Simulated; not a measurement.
# Zr: one candidate structure, part 2 of 4

Aim: relax Zr from this start, graphite type (P6_3/mmc, No. 194), and see where it ends.

DFT r2SCAN, scalar-relativistic, plane waves, PAW. Earlier steps stand in the parts before.

### 3 A loose first relaxation

input.yaml, as its differences from that of step 2:

```diff
@@ -23 +23,6 @@
   eigenvalues: true
+relax:
+  adjacent_minimum: "off"
+  f_tol: 0.04
+  max_steps: 70
+  cell: { stress_tol: 0.4 }
```

Standard output:

```text
Warning: RAYON_NUM_THREADS=1 ignored (pool sized by the plan → 1); use --threads N
Engine: dft, aarch64-unknown-linux-gnu
Pseudopotentials: kind: paw
Pseudopotential: Zr, paw, valence charge 12, recommended cutoff 500 eV (meta_gga), Zr.paw
Functional definition: r2SCAN
  parameter k0 = 0.174
  parameter k1 = 0.065
  parameter a1 = 4.9479
  exchange = r2scan_x(k0 = k0, k1 = k1, a1 = a1)
  correlation = r2scan_c
Crystal: 4 atoms, lattice volume = 101.328 Å³
Basis set: ecut = 500 eV, 2591 PW (Γ), exchange–correlation on 108×108×288 points (64 copies of the dense FFT grid, shifted against one another)
Bands: 29, of which v1, the nominal top of the filled ones, is band 24 counted from 1 (23 counted from 0)
Symmetry: 24 space group operations
Space group: P63/mmc (ITA 194), of the structure as read, at distance tolerance 4.7e-5 Å
k-points: 14 of 72
Non-local potential: Zr, projectors of the file, l = 0: 3, l = 1: 2, l = 2: 2, l = 3: 2
PAW form: soft (Blöchl's): semilocal exchange-correlation on the pseudo side does not see the compensation charge
PAW frozen core: Zr, regenerated for the run's functional (the file was generated under x = pbe(κ = 0.804, μ = 0.2195149727645171), c = pbe(β = 0.06672455060314922))
PAW one-centre angular grid: Zr, 590 points (default); XC on 160 Gauss nodes
Initial density: superposition of atomic densities (neutral atoms: chi_scale 0, normalization atom), corrected by the library's trained network
Initial wavefunctions: pseudopotential atomic-orbital guess
Functional: x = r2scan, c = r2scan; τ floored in thin density (d = 2e-4 eV/Å³)
SCF iter   1: F=-16748.352578 eV  HF=-16758.357429 eV  |F-HF|=1.00e1  |Δ(HF+E_count)|=         —  Δρ=8.80e-2  dr2=1.45e1  dr2_τ=3.03e-1  ethr=1.77e-3  ⟨swp⟩=6.4  Hψ=1781  notcnv=0
preconditioner: auto → LDOS  [insulator: Δε(μ)=0.223 eV  Ē_g=3.640 eV  σ=0.100 eV  W_gap=0.88  n_scr=24 (ndim 8)  ℏωp=14.8 eV  f_vac=0.136  D(μ)=2.11/eV (n_scr^D=4)  ε∞_Penn≈17.4  β→1.0]
SCF iter   2: F=-16750.733627 eV  HF=-16756.878158 eV  |F-HF|=6.14e0  |Δ(HF+E_count)|=    1.48e0  Δρ=6.25e-2  dr2=7.91e0  dr2_τ=5.73e-1  ethr=1.77e-3  ⟨swp⟩=4.0  Hψ=1206  notcnv=0  defer=5
preconditioner: auto → Kerker (q_TF=auto, 2.409 Å⁻¹)  [metal: Δε(μ)=0.087 eV  Ē_g=3.998 eV  σ=0.100 eV  W_gap=0.45  n_scr=24 (ndim 8)  ℏωp=14.8 eV  f_vac=0.001  D(μ)=7.55/eV (n_scr^D=82)  β→0.5]
SCF iter   3: F=-16754.745842 eV  HF=-16754.796560 eV  |F-HF|=5.07e-2  |Δ(HF+E_count)|=    2.08e0  Δρ=1.27e-2  dr2=1.72e-1  dr2_τ=9.09e-3  ethr=1.77e-3  ⟨swp⟩=3.1  Hψ=1010  notcnv=0  defer=7
SCF iter   4: F=-16754.771152 eV  HF=-16754.822971 eV  |F-HF|=5.18e-2  |Δ(HF+E_count)|=   2.64e-2  Δρ=5.15e-3  dr2=7.33e-2  dr2_τ=2.15e-3  ethr=3.59e-4  ⟨swp⟩=3.1  Hψ=939  notcnv=0  defer=8
SCF iter   5: F=-16754.808928 eV  HF=-16754.808052 eV  |F-HF|=8.76e-4  |Δ(HF+E_count)|=   1.49e-2  Δρ=1.08e-3  dr2=1.46e-3  dr2_τ=4.21e-5  ethr=1.53e-4  ⟨swp⟩=2.0  Hψ=549  notcnv=0  defer=8
SCF iter   6: F=-16754.809437 eV  HF=-16754.809037 eV  |F-HF|=4.00e-4  |Δ(HF+E_count)|=   9.85e-4  Δρ=4.15e-4  dr2=2.63e-4  dr2_τ=2.57e-6  ethr=3.03e-6  ⟨swp⟩=2.8  Hψ=777  notcnv=0  defer=8
SCF iter   7: F=-16754.809558 eV  HF=-16754.809589 eV  |F-HF|=3.11e-5  |Δ(HF+E_count)|=   5.51e-4  Δρ=2.07e-4  dr2=1.74e-4  dr2_τ=2.38e-6  ethr=5.49e-7  ⟨swp⟩=2.8  Hψ=682  notcnv=0  defer=8
SCF iter   8: F=-16754.809631 eV  HF=-16754.809630 eV  |F-HF|=1.74e-6  |Δ(HF+E_count)|=   4.10e-5  Δρ=5.37e-5  dr2=9.37e-6  dr2_τ=2.15e-7  ethr=3.62e-7  ⟨swp⟩=2.0  Hψ=561  notcnv=0  defer=8
SCF iter   9: F=-16754.809638 eV  HF=-16754.809638 eV  |F-HF|=2.35e-7  |Δ(HF+E_count)|=   8.10e-6  Δρ=1.71e-5  dr2=7.02e-7  dr2_τ=4.12e-8  ethr=1.95e-8  ⟨swp⟩=2.0  Hψ=516  notcnv=0  defer=8
SCF iter  10: F=-16754.809638 eV  HF=-16754.809638 eV  |F-HF|=4.28e-8  |Δ(HF+E_count)|=   5.45e-7  Δρ=4.03e-6  dr2=1.49e-8  dr2_τ=1.30e-9  ethr=2.08e-10  ⟨swp⟩=9.8  Hψ=2084  notcnv=0
SCF 1 converged in 10 iterations: F = -16754.809638 eV  dr2 = 1.49e-8
relax step   1: F+E_penalty+E_count = -16754.80963838 eV  Δ(F+E_penalty+E_count) = +0.000e0 eV  max|allowed force component| = 1.619e-17 eV/Å  Δτ_max = 0.0000 Å  P = +70.457 GPa  Ω = 101.328 Å³  (10 SCF iters, dr2 threshold 1.00e-7 eV, accepted)
Crystal: 4 atoms, lattice volume = 111.002 Å³
Basis set: ecut = 500 eV, 2831 PW (Γ), exchange–correlation on 108×108×288 points (64 copies of the dense FFT grid, shifted against one another)
Initial density: handed on by an earlier stage of this run
Initial wavefunctions: those handed on with the density
SCF iter   1: F=-16759.298826 eV  HF=-16759.789134 eV  |F-HF|=4.90e-1  |Δ(HF+E_count)|=         —  Δρ=2.17e-2  dr2=1.52e0  dr2_τ=9.17e-1  ethr=3.10e-3  ⟨swp⟩=6.6  Hψ=1775  notcnv=0
preconditioner: auto → LDOS  [metal: Δε(μ)=0.053 eV  Ē_g=3.032 eV  σ=0.100 eV  W_gap=0.29  n_scr=24 (ndim 8)  ℏωp=14.1 eV  f_vac=0.055  D(μ)=6.89/eV (n_scr^D=64)  β→1.0]
SCF iter   2: F=-16760.058425 eV  HF=-16760.043735 eV  |F-HF|=1.47e-2  |Δ(HF+E_count)|=   2.55e-1  Δρ=7.81e-3  dr2=8.39e-2  dr2_τ=1.88e-2  ethr=3.10e-3  ⟨swp⟩=2.2  Hψ=744  notcnv=0  defer=7
SCF iter   3: F=-16760.066771 eV  HF=-16760.082512 eV  |F-HF|=1.57e-2  |Δ(HF+E_count)|=   3.88e-2  Δρ=3.49e-3  dr2=3.21e-2  dr2_τ=7.20e-4  ethr=1.75e-4  ⟨swp⟩=3.0  Hψ=854  notcnv=0  defer=7
SCF iter   4: F=-16760.080423 eV  HF=-16760.080696 eV  |F-HF|=2.73e-4  |Δ(HF+E_count)|=   1.82e-3  Δρ=6.72e-4  dr2=1.38e-3  dr2_τ=1.81e-5  ethr=6.68e-5  ⟨swp⟩=2.0  Hψ=556  notcnv=0  defer=7
SCF iter   5: F=-16760.080970 eV  HF=-16760.080940 eV  |F-HF|=2.99e-5  |Δ(HF+E_count)|=   2.43e-4  Δρ=1.52e-4  dr2=2.81e-5  dr2_τ=1.06e-6  ethr=2.88e-6  ⟨swp⟩=2.0  Hψ=546  notcnv=0  defer=7
SCF iter   6: F=-16760.080986 eV  HF=-16760.080983 eV  |F-HF|=2.52e-6  |Δ(HF+E_count)|=   4.36e-5  Δρ=4.61e-5  dr2=2.22e-6  dr2_τ=4.69e-7  ethr=5.85e-8  ⟨swp⟩=2.5  Hψ=679  notcnv=0  defer=7
SCF iter   7: F=-16760.080987 eV  HF=-16760.080987 eV  |F-HF|=3.62e-8  |Δ(HF+E_count)|=   3.42e-6  Δρ=1.83e-5  dr2=4.95e-7  dr2_τ=2.63e-8  ethr=8.33e-10  ⟨swp⟩=8.3  Hψ=2063  notcnv=0
SCF iter   8: F=-16760.080987 eV  HF=-16760.080987 eV  |F-HF|=1.64e-8  |Δ(HF+E_count)|=   2.14e-7  Δρ=3.94e-6  dr2=1.46e-8  dr2_τ=2.07e-9  ethr=8.33e-10  ⟨swp⟩=5.2  Hψ=1517  notcnv=0
SCF 2 converged in 8 iterations: F = -16760.080987 eV  dr2 = 1.46e-8
relax step   2: F+E_penalty+E_count = -16760.08098689 eV  Δ(F+E_penalty+E_count) = -5.271e0 eV  max|allowed force component| = 3.701e-17 eV/Å  Δτ_max = 0.0000 Å  P = +38.553 GPa  Ω = 111.002 Å³  energy of the carried Pulay correction = -3.227e-3 eV  (8 SCF iters, dr2 threshold 4.00e-7 eV, accepted)
Crystal: 4 atoms, lattice volume = 119.007 Å³
Basis set: ecut = 500 eV, 2967 PW (Γ), exchange–correlation on 108×108×288 points (64 copies of the dense FFT grid, shifted against one another)
iter 1 solved again at ethr=2.28e-3 eV; its pass at ethr=3.10e-3 eV (dr2=1.10e0 eV) is discarded
SCF iter   1: F=-16762.680268 eV  HF=-16763.013277 eV  |F-HF|=3.33e-1  |Δ(HF+E_count)|=         —  Δρ=1.85e-2  dr2=1.10e0  dr2_τ=6.10e-1  ethr=2.28e-3  ⟨swp⟩=1.0  Hψ=2372  notcnv=0
preconditioner: auto → Kerker (q_TF=auto, 2.345 Å⁻¹)  [metal: Δε(μ)=0.033 eV  Ē_g=2.584 eV  σ=0.100 eV  W_gap=0.19  n_scr=36 (ndim 8)  ℏωp=13.6 eV  f_vac=0.000  D(μ)=7.93/eV (n_scr^D=82)]
SCF iter   2: F=-16763.192195 eV  HF=-16763.241878 eV  |F-HF|=4.97e-2  |Δ(HF+E_count)|=   2.29e-1  Δρ=7.02e-3  dr2=1.69e-1  dr2_τ=1.06e-2  ethr=2.28e-3  ⟨swp⟩=2.3  Hψ=706  notcnv=0
SCF iter   3: F=-16763.237490 eV  HF=-16763.258156 eV  |F-HF|=2.07e-2  |Δ(HF+E_count)|=   1.63e-2  Δρ=3.25e-3  dr2=4.52e-2  dr2_τ=5.82e-4  ethr=3.52e-4  ⟨swp⟩=2.0  Hψ=606  notcnv=0
SCF iter   4: F=-16763.254039 eV  HF=-16763.252657 eV  |F-HF|=1.38e-3  |Δ(HF+E_count)|=   5.50e-3  Δρ=1.18e-3  dr2=2.28e-3  dr2_τ=1.01e-4  ethr=9.42e-5  ⟨swp⟩=2.0  Hψ=528  notcnv=0
SCF iter   5: F=-16763.254063 eV  HF=-16763.254279 eV  |F-HF|=2.16e-4  |Δ(HF+E_count)|=   1.62e-3  Δρ=6.08e-4  dr2=1.23e-3  dr2_τ=1.21e-4  ethr=4.76e-6  ⟨swp⟩=2.9  Hψ=833  notcnv=0
SCF iter   6: F=-16763.254591 eV  HF=-16763.254534 eV  |F-HF|=5.68e-5  |Δ(HF+E_count)|=   2.56e-4  Δρ=2.56e-4  dr2=2.34e-4  dr2_τ=5.54e-6  ethr=2.56e-6  ⟨swp⟩=2.0  Hψ=565  notcnv=0
SCF iter   7: F=-16763.254705 eV  HF=-16763.254715 eV  |F-HF|=1.02e-5  |Δ(HF+E_count)|=   1.81e-4  Δρ=1.18e-4  dr2=3.86e-5  dr2_τ=2.30e-6  ethr=4.87e-7  ⟨swp⟩=2.1  Hψ=624  notcnv=0  defer=5
SCF iter   8: F=-16763.254724 eV  HF=-16763.254721 eV  |F-HF|=2.85e-6  |Δ(HF+E_count)|=   6.10e-6  Δρ=2.97e-5  dr2=1.41e-6  dr2_τ=5.25e-8  ethr=8.04e-8  ⟨swp⟩=2.0  Hψ=504  notcnv=0  defer=5
SCF iter   9: F=-16763.254725 eV  HF=-16763.254725 eV  |F-HF|=2.60e-7  |Δ(HF+E_count)|=   3.73e-6  Δρ=8.81e-6  dr2=1.20e-7  dr2_τ=1.39e-9  ethr=8.33e-10  ⟨swp⟩=7.9  Hψ=1945  notcnv=0
SCF 3 converged in 9 iterations: F = -16763.254725 eV  dr2 = 1.20e-7
relax step   3: F+E_penalty+E_count = -16763.25472511 eV  Δ(F+E_penalty+E_count) = -3.174e0 eV  max|allowed force component| = 6.910e-17 eV/Å  Δτ_max = 0.0000 Å  P = +20.116 GPa  Ω = 119.007 Å³  energy of the carried Pulay correction = -5.717e-3 eV  (9 SCF iters, dr2 threshold 4.00e-7 eV, accepted)
[... from here on, the SCF cycles and remarks between the steps are left out ...]
relax step   4: F+E_penalty+E_count = -16765.42014008 eV  Δ(F+E_penalty+E_count) = -2.165e0 eV  max|allowed force component| = 4.048e-17 eV/Å  Δτ_max = 0.0000 Å  P = +10.948 GPa  Ω = 122.950 Å³  energy of the carried Pulay correction = -6.946e-3 eV  (9 SCF iters, dr2 threshold 4.00e-7 eV, accepted)
relax step   5: F+E_penalty+E_count = -16766.87781125 eV  Δ(F+E_penalty+E_count) = -1.458e0 eV  max|allowed force component| = 1.133e-16 eV/Å  Δτ_max = 0.0000 Å  P = +5.989 GPa  Ω = 124.026 Å³  energy of the carried Pulay correction = -7.336e-3 eV  (8 SCF iters, dr2 threshold 4.00e-7 eV, accepted)
relax step   6: F+E_penalty+E_count = -16768.08054449 eV  Δ(F+E_penalty+E_count) = -1.203e0 eV  max|allowed force component| = 7.401e-17 eV/Å  Δτ_max = 0.0000 Å  P = +3.038 GPa  Ω = 122.559 Å³  energy of the carried Pulay correction = -7.002e-3 eV  (8 SCF iters, dr2 threshold 4.00e-7 eV, accepted)
relax step   7: F+E_penalty+E_count = -16769.27038260 eV  Δ(F+E_penalty+E_count) = -1.190e0 eV  max|allowed force component| = 7.401e-17 eV/Å  Δτ_max = 0.0000 Å  P = +1.392 GPa  Ω = 119.029 Å³  energy of the carried Pulay correction = -6.059e-3 eV  (7 SCF iters, dr2 threshold 4.00e-7 eV, accepted)
relax step   8: F+E_penalty+E_count = -16770.54700038 eV  Δ(F+E_penalty+E_count) = -1.277e0 eV  max|allowed force component| = 9.252e-17 eV/Å  Δτ_max = 0.0000 Å  P = +0.134 GPa  Ω = 115.037 Å³  energy of the carried Pulay correction = -4.941e-3 eV  (8 SCF iters, dr2 threshold 4.00e-7 eV, accepted)
relax step   9: F+E_penalty+E_count = -16771.71369641 eV  Δ(F+E_penalty+E_count) = -1.167e0 eV  max|allowed force component| = 1.307e-16 eV/Å  Δτ_max = 0.0000 Å  P = +0.406 GPa  Ω = 109.779 Å³  energy of the carried Pulay correction = -3.370e-3 eV  (8 SCF iters, dr2 threshold 4.00e-7 eV, accepted)
relax step  10: F+E_penalty+E_count = -16772.80202052 eV  Δ(F+E_penalty+E_count) = -1.088e0 eV  max|allowed force component| = 4.510e-17 eV/Å  Δτ_max = 0.0000 Å  P = +1.894 GPa  Ω = 104.123 Å³  energy of the carried Pulay correction = -1.582e-3 eV  (8 SCF iters, dr2 threshold 4.00e-7 eV, accepted)
relax step  11: F+E_penalty+E_count = -16774.13199836 eV  Δ(F+E_penalty+E_count) = -1.330e0 eV  max|allowed force component| = 4.742e-17 eV/Å  Δτ_max = 0.0000 Å  P = +1.258 GPa  Ω = 102.896 Å³  energy of the carried Pulay correction = -1.262e-3 eV  (8 SCF iters, dr2 threshold 4.00e-7 eV, accepted)
relax step  12: F+E_penalty+E_count = -16774.94100638 eV  Δ(F+E_penalty+E_count) = -8.090e-1 eV  max|allowed force component| = 1.649e-16 eV/Å  Δτ_max = 0.0000 Å  P = +4.547 GPa  Ω = 96.869 Å³  energy of the carried Pulay correction = +7.854e-4 eV  (7 SCF iters, dr2 threshold 4.00e-7 eV, accepted)
relax step  13: F+E_penalty+E_count = -16775.30363185 eV  Δ(F+E_penalty+E_count) = -3.626e-1 eV  max|allowed force component| = 7.170e-17 eV/Å  Δτ_max = 0.0000 Å  P = -0.070 GPa  Ω = 102.490 Å³  energy of the carried Pulay correction = -1.252e-3 eV  (7 SCF iters, dr2 threshold 4.00e-7 eV, accepted)
relax step  14: F+E_penalty+E_count = -16775.18656805 eV  Δ(F+E_penalty+E_count) = +1.171e-1 eV  max|allowed force component| = 1.388e-17 eV/Å  Δτ_max = 0.0000 Å  P = +5.200 GPa  Ω = 98.098 Å³  energy of the carried Pulay correction = +2.192e-4 eV  (7 SCF iters, dr2 threshold 4.00e-7 eV, rejected (line search))
relax step  15: F+E_penalty+E_count = -16775.38351783 eV  Δ(F+E_penalty+E_count) = -7.989e-2 eV  max|allowed force component| = 1.966e-17 eV/Å  Δτ_max = 0.0000 Å  P = -0.191 GPa  Ω = 102.672 Å³  energy of the carried Pulay correction = -1.349e-3 eV  (9 SCF iters, accepted)
relax step  16: F+E_penalty+E_count = -16775.38435919 eV  Δ(F+E_penalty+E_count) = -8.414e-4 eV  max|allowed force component| = 5.320e-17 eV/Å  Δτ_max = 0.0000 Å  P = -0.015 GPa  Ω = 102.488 Å³  energy of the carried Pulay correction = -1.288e-3 eV  (4 SCF iters, dr2 threshold 4.00e-7 eV, accepted)
relax step  17: F+E_penalty+E_count = -16775.58728732 eV  Δ(F+E_penalty+E_count) = -2.029e-1 eV  max|allowed force component| = 5.782e-17 eV/Å  Δτ_max = 0.0000 Å  P = +2.049 GPa  Ω = 102.488 Å³  stress off target by 3.16e0 GPa  SCF on the basis re-selected at this cell (its energy is not comparable with the rows above)  (6 SCF iters)
relax step  18: F+E_penalty+E_count = -16775.61993450 eV  Δ(F+E_penalty+E_count) = -3.265e-2 eV  max|allowed force component| = 3.296e-17 eV/Å  Δτ_max = 0.0000 Å  P = +0.585 GPa  Ω = 104.914 Å³  energy of the carried Pulay correction = -1.008e-3 eV  (6 SCF iters, dr2 threshold 4.00e-7 eV, accepted)
relax step  19: F+E_penalty+E_count = -16775.62270896 eV  Δ(F+E_penalty+E_count) = -2.774e-3 eV  max|allowed force component| = 3.874e-17 eV/Å  Δτ_max = 0.0000 Å  P = -0.016 GPa  Ω = 105.998 Å³  energy of the carried Pulay correction = -1.476e-3 eV  (6 SCF iters, dr2 threshold 4.00e-7 eV, accepted)
iter 1 solved again at ethr=1.90e-8 eV; its pass at ethr=3.10e-3 eV (dr2=9.13e-6 eV) is discarded
SCF iter   1: F=-16775.624224 eV  HF=-16775.624196 eV  |F-HF|=2.80e-5  |Δ(HF+E_count)|=         —  Δρ=1.05e-4  dr2=1.18e-6  dr2_τ=1.11e-5  ethr=1.90e-8  ⟨swp⟩=3.4  Hψ=3034  notcnv=0
preconditioner: auto → Kerker (q_TF=auto, 2.391 Å⁻¹)  [metal: Δε(μ)=0.032 eV  Ē_g=2.597 eV  σ=0.100 eV  W_gap=0.18  n_scr=20 (ndim 8)  ℏωp=14.4 eV  f_vac=0.000  D(μ)=7.35/eV (n_scr^D=70)]
SCF iter   2: F=-16775.624224 eV  HF=-16775.624217 eV  |F-HF|=7.09e-6  |Δ(HF+E_count)|=   2.05e-5  Δρ=5.59e-5  dr2=3.79e-7  dr2_τ=6.25e-7  ethr=2.45e-9  ⟨swp⟩=2.1  Hψ=711  notcnv=0
SCF iter   3: F=-16775.624224 eV  HF=-16775.624224 eV  |F-HF|=2.95e-8  |Δ(HF+E_count)|=   7.11e-6  Δρ=2.91e-6  dr2=1.26e-8  dr2_τ=2.03e-9  ethr=7.89e-10  ⟨swp⟩=2.6  Hψ=724  notcnv=0
SCF iter   4: F=-16775.624224 eV  HF=-16775.624224 eV  |F-HF|=6.22e-9  |Δ(HF+E_count)|=   3.00e-8  Δρ=1.65e-6  dr2=5.81e-9  dr2_τ=1.81e-10  ethr=5.33e-12  ⟨swp⟩=6.3  Hψ=1683  notcnv=0
SCF iter   5: F=-16775.624224 eV  HF=-16775.624224 eV  |F-HF|=1.07e-9  |Δ(HF+E_count)|=   8.52e-9  Δρ=8.46e-7  dr2=1.41e-9  dr2_τ=1.81e-10  ethr=5.33e-12  ⟨swp⟩=2.8  Hψ=1360  notcnv=0
SCF 20 converged in 5 iterations: F = -16775.624224 eV  dr2 = 1.41e-9
relax step  20: F+E_penalty+E_count = -16775.62422391 eV  Δ(F+E_penalty+E_count) = -1.515e-3 eV  max|allowed force component| = 3.469e-17 eV/Å  Δτ_max = 0.0000 Å  P = -0.017 GPa  Ω = 105.998 Å³  stress off target by 3.74e-2 GPa  SCF on the basis re-selected at this cell (its energy is not comparable with the rows above)  (5 SCF iters)
basis re-selected at this cell: Δ(F+E_penalty+E_count) = -1.515e-3 eV, ΔP = -0.001 GPa vs the last step (what re-selecting the basis moved, of the pressure what is left beyond the Pulay correction that the steps carried, after the strain that the cell walked since its last selection, with what the two solves' SCF thresholds leave and, on support functions, any second-order correction that the steps lacked; it is no measure of the basis error at this ecutwfc). This SCF's stress stands 3.74e-2 GPa from its target on what of the cell is left free (relax.cell.stress_tol is 4.00e-1 GPa) and its largest allowed force component is 3.47e-17 eV/Å (relax.f_tol is 4.00e-2 eV/Å): within both
SCF converged after 5 iterations
Free energy (F): -16775.624224 eV
Harris-Foulkes:  -16775.624224 eV  (|F-HF|=1.07e-9)
Internal energy: -16775.587495 eV  (E = F + TS)
E sigma→0 (E₀):  -16775.605859 eV
Entropy (-TS):   -0.036729 eV (-9.182 meV/atom)
Fermi energy:    11.702356 eV
--- Per-component energies (eV) ---
  E_band       = -536.043036
  E_kinetic    = 1329.882137
  E_local      = -3114.508766  (includes V_loc(G=0)·N_el)
  E_nonlocal   = 326.221169
  E_hartree    = 1019.435416
  E_xc         = -618.683363
  E_vxc        = -839.875096  (∫ρ·V_xc dr)
  E_paw        = -11886.355093  (= ΣΔE_a)
  E_vpaw       = -327.113426  (= ΣTr[D̂ρ^β])
  E_aug_tail   = 0.000036  (compensation charges beyond the density's cutoff)
  E_vtau       = 50.479454  (kinetic-family band-sum trace: ∫τ·v_τ [+ j·A + Jᵃ·Aᵃ] dr)
  E_ewald      = -3830.920064
  E_core_change = -0.658967  (= ΣΔE_core)
  E_smearing   = -0.036729  (= −TS)
  E_closure    = -0.000000  (closes the sum)
  Σ components = -16775.624224   (vs F -16775.624224, Δ=0.00e0)
--- Forces (eV/Å), atoms counted from 1 ---
  atom   1  Zr    -0.00000000    -0.00000000     0.00000000
  atom   2  Zr     0.00000000     0.00000000    -0.00000000
  atom   3  Zr    -0.00000000    -0.00000000     0.00000000
  atom   4  Zr     0.00000000     0.00000000    -0.00000000
  max |Σ_I F_I| component: 4.63e-18 eV/Å
--- Stress (GPa, compression-positive) ---
       -0.037384       0.000000       0.000000
       -0.000000      -0.037384      -0.000000
        0.000000      -0.000000       0.022350
  P = ⅓ Tr σ = -0.0175 GPa (-0.175 kbar)
--- Band table (eV; the first three rows and the last of 14) ---
  k-point 0: bands = ["-39.3278", "-39.2976", "-38.5794", "-37.6688", "-18.1352", "-16.7817", "-16.7817", "-16.7289", "-16.7289", "-16.6610", "-16.5729", "-15.6922", "-15.6922", "-15.1008", "-15.1008", "-13.4553", "6.5913", "9.4110", "9.4110", "9.8914", "10.2164", "11.1767", "11.1767", "11.7955", "11.7955", "12.0243", "12.0243", "13.1152", "13.1152"]
  k-point 1: bands = ["-39.3104", "-39.3104", "-38.1494", "-38.1494", "-16.7402", "-16.7402", "-16.7402", "-16.7402", "-16.6496", "-16.6496", "-15.9784", "-15.9784", "-15.4243", "-15.4243", "-15.4243", "-15.4243", "8.3816", "8.3816", "10.4290", "10.4290", "10.4290", "10.4290", "12.3385", "12.3385", "12.3385", "12.3385", "13.2888", "13.2888", "13.9523"]
  k-point 2: bands = ["-39.3228", "-39.2974", "-38.5839", "-37.6705", "-18.1318", "-16.8267", "-16.7847", "-16.7030", "-16.6764", "-16.6588", "-16.5790", "-15.7317", "-15.6788", "-15.1151", "-15.0904", "-13.4557", "6.9205", "9.2369", "9.3109", "9.9001", "10.3481", "10.6540", "11.0220", "11.4501", "12.2050", "12.3948", "12.4350", "12.7856", "12.9525"]
  k-point 13: bands = ["-39.3006", "-39.3006", "-38.1614", "-38.1614", "-16.8345", "-16.8345", "-16.6117", "-16.6117", "-16.6032", "-16.6032", "-15.9971", "-15.9971", "-15.5634", "-15.5634", "-15.3460", "-15.3460", "9.6046", "9.6046", "9.8510", "9.8510", "10.4706", "10.4706", "11.6198", "11.6198", "12.1851", "12.1851", "12.3528", "12.3528", "14.0583"]
--- Relaxed structure (18 steps of the walk, 17 accepted, 2 SCFs on fresh bases) ---
  F+E_penalty+E_count = -16775.62422391 eV   max|allowed force component| = 3.469e-17 eV/Å   (the final SCF, on the basis selected at the relaxed cell)
  cell:  # Å, volume = 105.9981 Å³
    - [5.033657193520383, 1.4022179164297336e-32, 0.0]
    - [-2.5168285967601913, 4.359275003530932, 2.0047843229218234e-33]
    - [0.0, 6.304878495186449e-33, 4.8305894293643705]
  atoms:
    - { symbol: Zr, position: [5.28629145469899e-34, 7.3418954149237555e-34, 0.25] }
    - { symbol: Zr, position: [1.8190171717585335e-35, -3.7833911507535014e-34, 0.7500000000000001] }
    - { symbol: Zr, position: [0.33333333333333326, 0.6666666666666666, 0.7500000000000001] }
    - { symbol: Zr, position: [0.6666666666666665, 0.33333333333333326, 0.25] }
```

It took 2.9 min on 1 thread of an Arm CPU, shared host; peak memory 0.69 GiB.

Step by step:

| step | E - E(step 1) (eV/cell) | largest force component (eV/Å) | pressure (GPa) | volume (Å³) |
| --- | --- | --- | --- | --- |
| 1 | 0.0000 | 0.0000 | 70.46 | 101.33 |
| 2 | -5.2713 | 0.0000 | 38.55 | 111.00 |
| 3 | -8.4451 | 0.0000 | 20.12 | 119.01 |
| 4 | -10.6105 | 0.0000 | 10.95 | 122.95 |
| 5 | -12.0682 | 0.0000 | 5.99 | 124.03 |
| 6 | -13.2709 | 0.0000 | 3.04 | 122.56 |
| 7 | -14.4607 | 0.0000 | 1.39 | 119.03 |
| 8 | -15.7374 | 0.0000 | 0.13 | 115.04 |
| 9 | -16.9041 | 0.0000 | 0.41 | 109.78 |
| 10 | -17.9924 | 0.0000 | 1.89 | 104.12 |
| 11 | -19.3224 | 0.0000 | 1.26 | 102.90 |
| 12 | -20.1314 | 0.0000 | 4.55 | 96.87 |
| 13 | -20.4940 | 0.0000 | -0.07 | 102.49 |
| 14 | -20.3769 | 0.0000 | 5.20 | 98.10 |
| 15 | -20.5739 | 0.0000 | -0.19 | 102.67 |
| 16 | -20.5747 | 0.0000 | -0.02 | 102.49 |
| 17 | -20.7776 | 0.0000 | 2.05 | 102.49 |
| 18 | -20.8103 | 0.0000 | 0.58 | 104.91 |
| 19 | -20.8131 | 0.0000 | -0.02 | 106.00 |
| 20 | -20.8146 | 0.0000 | -0.02 | 106.00 |

Step 1 is the start. Steps 17, 20 each repeat the geometry before them on a plane-wave basis chosen anew, so the energy can jump there without any move. The walk judges its steps with a correction for the finite basis (Pulay term) that this column leaves out, so accepted steps can climb here and lower ones be refused.

|  | before | after | change |
| --- | --- | --- | --- |
| a (Å) | 3.502 | 5.034 | +43.7 % |
| b (Å) | 3.502 | 5.034 | +43.7 % |
| c (Å) | 9.539 | 4.831 | -49.4 % |
| volume (Å³/atom) | 25.33 | 26.50 | +4.6 % |
| shortest distance (Å) | 2.022 | 2.415 | +19.4 % |
| space group (0.01 Å) | P6_3/mmc | P6_3/mmc | same |

The run keeps the 24 symmetry operations of the start, so it could not have lowered the symmetry.

(Part 2 of 4 ends here.)
